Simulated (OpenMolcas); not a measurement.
# Pd²⁺ among point charges: CASSCF levels and susceptibility

How does a field of 5 point charges split the states of Pd²⁺, and what χT follows?

Method: state-averaged CASSCF, spin-orbit coupling by RASSI with atomic mean-field integrals. Code: OpenMolcas 26.06.

1 further run of the same task is left out (it didn't finish).

## Step 1: The system

| Quantity | Value |
| --- | --- |
| Species | Pd²⁺ (palladium, Z = 46, 44 electrons) |
| Basis | ANO-RCC-VTZP [7s6p4d2f1g], 68 functions |
| Scalar Hamiltonian | DKH2, point nucleus |
| Inactive shells | 1s 2s 2p 3s 3p 3d 4s 4p |
| Active space | 8 electrons in 5 orbitals (4d) |
| Some configurations of this space | 4d8 |
| Orbitals | optimised for each spin and parity, averaged over all roots |

Outer shells as boxes (Hund's rule):

4d8
```
4d [↑↓][↑↓][↑↓][↑ ][↑ ]
```

The ion sits among 5 point charges of -2 e arranged as a trigonal bipyramid (D3h), 2.01 Å from the ion. The active orbitals were held to one l.

Each step is its own input file, run in one work folder so that later steps find the files of earlier ones. Labels, J, g values, rates, χT and fits are worked out afterwards by a script from the matrices that RASSI stores.

## Step 2: Basis and integrals

a.inp

```
&GATEWAY
Coord
1

Pd 0.0 0.0 0.0
Basis=ANO-RCC-VTZP
Group=NoSym
NoMove
AngMom=0.0 0.0 0.0
AMFI
XField
5 Angstrom 0
2.010000 0.000000 0.000000 -2.000000
-1.005000 1.740711 0.000000 -2.000000
-1.005000 -1.740711 0.000000 -2.000000
0.000000 0.000000 2.010000 -2.000000
0.000000 0.000000 -2.010000 -2.000000
&SEWARD
```

Run with:

```sh
> OMP_NUM_THREADS=1 MOLCAS_MEM=1689 MOLCAS_PROJECT=a pymolcas a.inp > a.log
```

What it wrote:

```text
Basis set label: PD.ANO-RCC...7S6P4D2F1G.

      Electronic valence basis set:
      ------------------
      Associated Effective Charge  46.000000 au
      Associated Actual Charge     46.000000 au
      Nuclear Model: Point charge

      Shell  nPrim  nBasis  Cartesian Spherical Contaminant
         s      21       7        X
         p      18       6        X
         d      13       4                 X
         f       6       2                 X
         g       4       1                 X
                  Relativistic Douglas-Kroll-Hess integrals:
                    - DKH order of Hamiltonian: 2
                    - DKH order of Properties : 0
                  Atomic mean-field integrals
```

## Step 3: CASSCF: triplets, 10 roots

a.inp

```
&RASSCF
FileOrb=start.orb
Symmetry=1
Spin=3
nActEl=8 0 0
Inactive=18
Ras2=5
CIRoot=10 10 1
SDav=10
CIMx=300
Iter=120 100
PrWF=0.3
OrbListing=Nothing
MaxOrb=0
SupSym
1
20 10 11 12 13 14 19 20 21 22 23 36 37 38 39 40 41 42 43 44 45
>>> COPY $Project.JobIph JOB001
```

Run with:

```sh
> OMP_NUM_THREADS=1 MOLCAS_MEM=1689 MOLCAS_PROJECT=a pymolcas a.inp > a.log
```

start.orb holds the contracted functions of the basis, ordered by shell, or the orbitals of the step before.

What it wrote (excerpt; [...] marks lines left out):

```text
[...]
      Number of active orbitals                  5
[...]
      Spin quantum number                      1.0
[...]
      Active orbitals                            5
[...]
      Number of CSFs                            10
      Number of root(s) required                10
[...]
      Convergence after  8 iterations
[...]
      Natural orbitals and occupation numbers for root  1
      sym 1:   1.000000   2.000000   1.000000   2.000000   2.000000
      Natural orbitals and occupation numbers for root  2
      sym 1:   1.000000   2.000000   2.000000   2.000000   1.000000
      Natural orbitals and occupation numbers for root  3
      sym 1:   1.156776   1.843224   1.843224   1.156776   2.000000
::    RASSCF root number  1 Total energy:  -5046.34309240
::    RASSCF root number  2 Total energy:  -5046.34309240
::    RASSCF root number  3 Total energy:  -5046.32351664
[...]
::    RASSCF root number  7 Total energy:  -5046.30107481
::    RASSCF root number  8 Total energy:  -5046.25550421
::    RASSCF root number  9 Total energy:  -5046.25550421
::    RASSCF root number 10 Total energy:  -5046.23914222
```

## Step 4: CASSCF: singlets, 15 roots

a.inp

```
&RASSCF
FileOrb=start.orb
Symmetry=1
Spin=1
nActEl=8 0 0
Inactive=18
Ras2=5
CIRoot=15 15 1
SDav=15
CIMx=300
Iter=120 100
PrWF=0.3
OrbListing=Nothing
MaxOrb=0
SupSym
1
20 10 11 12 13 14 19 20 21 22 23 36 37 38 39 40 41 42 43 44 45
>>> COPY $Project.JobIph JOB002
```

What it wrote (excerpt; [...] marks lines left out):

```text
[...]
      Number of active orbitals                  5
[...]
      Spin quantum number                      0.0
[...]
      Active orbitals                            5
[...]
      Number of CSFs                            15
      Number of root(s) required                15
[...]
      Convergence after  7 iterations
[...]
      Natural orbitals and occupation numbers for root  1
      sym 1:   0.306036   1.998320   1.998320   1.848662   1.848662
      Natural orbitals and occupation numbers for root  2
      sym 1:   1.088443   1.911557   1.911557   1.088443   2.000000
      Natural orbitals and occupation numbers for root  3
      sym 1:   1.088443   1.911557   1.911557   2.000000   1.088443
::    RASSCF root number  1 Total energy:  -5046.29534233
::    RASSCF root number  2 Total energy:  -5046.27707865
::    RASSCF root number  3 Total energy:  -5046.27707865
[...]
::    RASSCF root number 12 Total energy:  -5046.21823042
::    RASSCF root number 13 Total energy:  -5046.21769809
::    RASSCF root number 14 Total energy:  -5046.21769809
::    RASSCF root number 15 Total energy:  -5046.09992271
```

## Step 5: State interaction with spin-orbit coupling

a.inp

```
&RASSI
NrOfJobIphs=2 10 15
1 2 3 4 5 6 7 8 9 10
1 2 3 4 5 6 7 8 9 10 11 12 13 14 15
IphNames
JOB001
JOB002
EJob
SpinOrbit
DIPRint=1.0
SOCoupling=1000.0
Subsets=2
Property=9
'ANGMOM' 1 'ANGMOM' 2 'ANGMOM' 3 'MLTPL  1' 1 'MLTPL  1' 2 'MLTPL  1' 3
'AMFI' 1 'AMFI' 2 'AMFI' 3
SOProperty=3
'ANGMOM' 1 'ANGMOM' 2 'ANGMOM' 3
```

What it wrote:

```text
SPIN-FREE ENERGIES:
  (Shifted by EMIN (a.u.) =      -5046.3430923983)

 SF State       Relative EMIN(au)   Rel lowest level(eV)    D:o, cm**(-1)      L_eff

     1             0.0000000000        0.0000000000              0.0000         3.0
     2             0.0000000023        0.0000000634              0.0005         3.0
     3             0.0195757570        0.5326834843           4296.3820         2.9
     4             0.0195757575        0.5326834993           4296.3822         2.9
     5             0.0407443691        1.1087107661           8942.3554         3.0
     6             0.0407443691        1.1087107661           8942.3554         3.0
     7             0.0420175900        1.1433568701           9221.7951         3.0
    11             0.0477500717        1.2993456456          10479.9294         2.9
    12             0.0660137476        1.7963255848          14488.3429         2.4
    13             0.0660137496        1.7963256383          14488.3434         2.4
    14             0.0789233628        2.1476141087          17321.6760         3.0
    15             0.0789233628        2.1476141087          17321.6760         3.0
     8             0.0875881897        2.3833960604          19223.3856         1.3
     9             0.0875881907        2.3833960864          19223.3859         1.3
    10             0.1039501744        2.8286283458          22814.4262         1.0
    16             0.1051997165        2.8626301198          23088.6690         3.3
    17             0.1051997173        2.8626301410          23088.6692         3.3
    18             0.1100935245        2.9957974188          24162.7357         3.3
    19             0.1182003377        3.2163950443          25941.9756         3.7
    20             0.1182003377        3.2163950443          25941.9756         3.7
    21             0.1248619805        3.3976675792          27404.0371         4.0
    22             0.1248619805        3.3976675792          27404.0371         4.0
    23             0.1253943065        3.4121529078          27520.8692         4.0
    24             0.1253943065        3.4121529078          27520.8692         4.0
    25             0.2431696857        6.6169842419          53369.5771         0.3
     Dipole printing threshold changed to   1.00000000E+00

++ Dipole transition strengths (spin-free states):
   -----------------------------------------------
     for osc. strength at least  1.00000000E+00

  ( Max oscillator strength is only    9.2879058882302521E-036 )
--
Eigenvalues of complex Hamiltonian:
   -----------------------------------
  (Shifted by EMIN (a.u.) =      -5046.3430923983)

 SO State       Relative EMIN(au)   Rel lowest level(eV)    D:o, cm**(-1)     J-value

     1            -0.0079089839        0.0000000000              0.0000         2.7
     2            -0.0079089839        0.0000000000              0.0000         2.7
     3            -0.0039532808        0.1076401654            868.1765         3.2
     4            -0.0039532787        0.1076402229            868.1769         3.2
     5             0.0025408661        0.2843549053           2293.4770         3.2
     6             0.0025408663        0.2843549101           2293.4770         3.2
     7             0.0151773701        0.6282116960           5066.8690         3.5
     8             0.0181572951        0.7092995847           5720.8870         2.4
     9             0.0181572952        0.7092995893           5720.8870         2.4
    10             0.0199066155        0.7569010193           6104.8184         2.8
    11             0.0199066158        0.7569010273           6104.8185         2.8
    12             0.0229754786        0.8404090381           6778.3560         2.9
    13             0.0300514938        1.0329572198           8331.3618         1.6
    14             0.0300514938        1.0329572198           8331.3618         1.6
    15             0.0408252670        1.3261265246          10695.9318         2.8
    16             0.0414069257        1.3419542653          10823.5911         1.6
    17             0.0414069257        1.3419542653          10823.5911         1.6
    18             0.0437295429        1.4051558969          11333.3466         2.7
    19             0.0437295428        1.4051558953          11333.3466         2.7
    20             0.0472166707        1.5000454789          12098.6827         1.5
    21             0.0472166715        1.5000455005          12098.6829         1.5
    22             0.0544760139        1.6975822703          13691.9244         2.7
    23             0.0671882839        2.0435007609          16481.9452         1.5
    24             0.0671882845        2.0435007754          16481.9453         1.5
    25             0.0751923686        2.2613030006          18238.6387         2.3
    26             0.0751923690        2.2613030112          18238.6388         2.3
    27             0.0877381218        2.6026903368          20992.1133         1.4
    28             0.0877381224        2.6026903534          20992.1134         1.4
    29             0.0888358653        2.6325614594          21233.0401         2.6
    30             0.0888358655        2.6325614651          21233.0402         2.6
    31             0.0892658002        2.6442605842          21327.3999         1.7
    32             0.0910386735        2.6925029243          21716.5006         1.3
    33             0.1020988142        2.9934646840          24143.9209         1.7
    34             0.1031386907        3.0217611655          24372.1474         1.8
    35             0.1031386909        3.0217611701          24372.1475         1.8
    36             0.1107610475        3.2291760611          26045.0614         2.4
    37             0.1107610478        3.2291760687          26045.0615         2.4
    38             0.1140718398        3.3192673073          26771.6963         3.0
    39             0.1191325058        3.4569750456          27882.3841         3.2
    40             0.1191325058        3.4569750461          27882.3841         3.2
    41             0.1253474567        3.6260924748          29246.4082         1.6
Weights of the five most important spin-orbit-free states for each spin-orbit state.

 SO State  Total energy (au)           Spin-free states, spin, and weights
 -------------------------------------------------------------------------------------------------------
    1        -0.007909       1 1.0  0.4909    2 1.0  0.4909    6 1.0  0.0145   24 0.0  0.0021    5 1.0  0.0014
    2        -0.007909       1 1.0  0.4909    2 1.0  0.4909    5 1.0  0.0145   23 0.0  0.0021    6 1.0  0.0014
    3        -0.003953       1 1.0  0.8664    3 1.0  0.0588    4 1.0  0.0588    6 1.0  0.0046    5 1.0  0.0046
    4        -0.003953       2 1.0  0.8664    3 1.0  0.0588    4 1.0  0.0588    5 1.0  0.0046    6 1.0  0.0046
    5         0.002541       2 1.0  0.3970    1 1.0  0.3970    3 1.0  0.1873    7 1.0  0.0104   15 0.0  0.0077
    6         0.002541       2 1.0  0.3970    1 1.0  0.3970    4 1.0  0.1873    7 1.0  0.0104   14 0.0  0.0077
    7         0.015177       3 1.0  0.3991    4 1.0  0.3991    7 1.0  0.1284   11 0.0  0.0722   10 1.0  0.0009
    8         0.018157       4 1.0  0.4367    3 1.0  0.4367    1 1.0  0.1125   13 0.0  0.0096   20 0.0  0.0029
    9         0.018157       3 1.0  0.4367    4 1.0  0.4367    2 1.0  0.1125   12 0.0  0.0096   19 0.0  0.0029
   10         0.019907       3 1.0  0.7069    2 1.0  0.0972    1 1.0  0.0972    7 1.0  0.0914   16 0.0  0.0067
   11         0.019907       4 1.0  0.7069    2 1.0  0.0972    1 1.0  0.0972    7 1.0  0.0914   17 0.0  0.0067
   12         0.022975       4 1.0  0.5000    3 1.0  0.5000    8 1.0  0.0000    9 1.0  0.0000    6 1.0  0.0000
```

These steps: 6.1 s of run time, 1 thread of Arm Neoverse V2, shared host.

States without spin-orbit coupling:

| state | degeneracy | E (cm-1) | free-ion L (%) |
| --- | --- | --- | --- |
| 3E | 2 | 0 | F (100) |
| 3E | 2 | 4296 | F (92) |
| triplet | 2 | 8942 | F (100) |
| 3A2 | 1 | 9222 | F (100) |
| 1A1 | 1 | 10480 | D (60) |
| 1E | 2 | 14488 | D (84) |
| 1E | 2 | 17322 | D (57) |
| 3E | 2 | 19223 | P (92) |
| 3A2 | 1 | 22814 | P (100) |
| 1E | 2 | 23089 | G (57) |
| 1A1 | 1 | 24163 | G (60) |
| 1E | 2 | 25942 | G (84) |
| 1E | 2 | 27404 | G (100) |
| singlet | 2 | 27521 | G (100) |
| 1A1 | 1 | 53370 | S (98) |

With spin-orbit coupling:

| E (cm-1) | Degeneracy | Label | 2S+1 | g |
| --- | --- | --- | --- | --- |
| 0.0 | 2 |  | 3 | 0.00 0.00 7.97 |
| 868.2 | 2 | E | 3 | 0.00 0.00 4.22 |
| 2293 | 2 | E | 3 | 0.00 0.00 0.43 |
| 5067 | 1 | A1 | 3 |  |
| 5721 | 2 | E | 3 | 0.00 0.00 5.75 |
| 6105 | 2 | E | 3 | 0.00 0.00 1.79 |
| 6778 | 1 | A2 | 3 |  |
| 8331 | 2 | E | 3 | 0.00 0.00 9.99 |
| 10696 | 1 | A1 | 3 |  |
| 10824 | 2 |  | 3 | 0.00 0.00 6.03 |
| 11333 | 2 | E | 3 | 0.00 0.00 3.75 |
| 12099 | 2 | E | 3 | 0.00 0.00 2.43 |
| 13692 | 1 | A1 | 1 |  |
| 16482 | 2 | E | 1 | 0.00 0.00 3.95 |
| 18239 | 2 | E | 1 | 0.00 0.00 2.12 |
| 20992 | 2 | E | 3 | 0.00 0.00 5.65 |
| 21233 | 2 | E | 3 | 0.00 0.00 2.03 |
| 21327 | 1 | A1 | 3 |  |
| 21717 | 1 | A2 | 3 |  |
| 24144 | 1 | A1 | 3 |  |
| 24372 | 2 | E | 3 | 0.00 0.00 3.26 |
| 26045 | 2 | E | 1 | 0.00 0.00 2.63 |
| 26772 | 1 | A1 | 1 |  |
| 27882 | 2 | E | 1 | 0.00 0.00 4.01 |

Labels of spin-orbit levels are those of the rotation subgroup (D3 for D3h). Principal g values are given for doublets only; a zero marks a field direction without first-order Zeeman splitting.

Powder χT (cm³ K/mol): 1.99 at 2 K, 1.99 at 5 K, 2.00 at 10 K, 2.02 at 20 K, 2.07 at 50 K, 2.16 at 100 K, 2.24 at 150 K, 2.33 at 200 K, 2.40 at 250 K, 2.47 at 300 K.

## Step 6: Outcome

| quantity | value |
| --- | --- |
| method | CASSCF |
| spin-free ground state | 3E, 2-fold in its orbital part |
| first state of the same spin within the active space | 3E at 4300 cm⁻¹ |
| lowest level | 2-fold, g = 0.00, 0.00, 7.97 |
| next level | 868.2 cm⁻¹ |
| χT at 300 K | 2.47 cm³ K/mol |
| effective moment at 300 K | 4.45 μB |

What this shows: The spin-free ground state (3E) comes to 100 % from free-ion F terms and keeps the highest spin of the shell. χT at 300 K is 2.47, against 1.00 cm³ K/mol for the spin alone, so orbital moment adds to it. The field of point charges can differ much from that of real complexes. This is an electrostatic model: the charges have no orbitals.
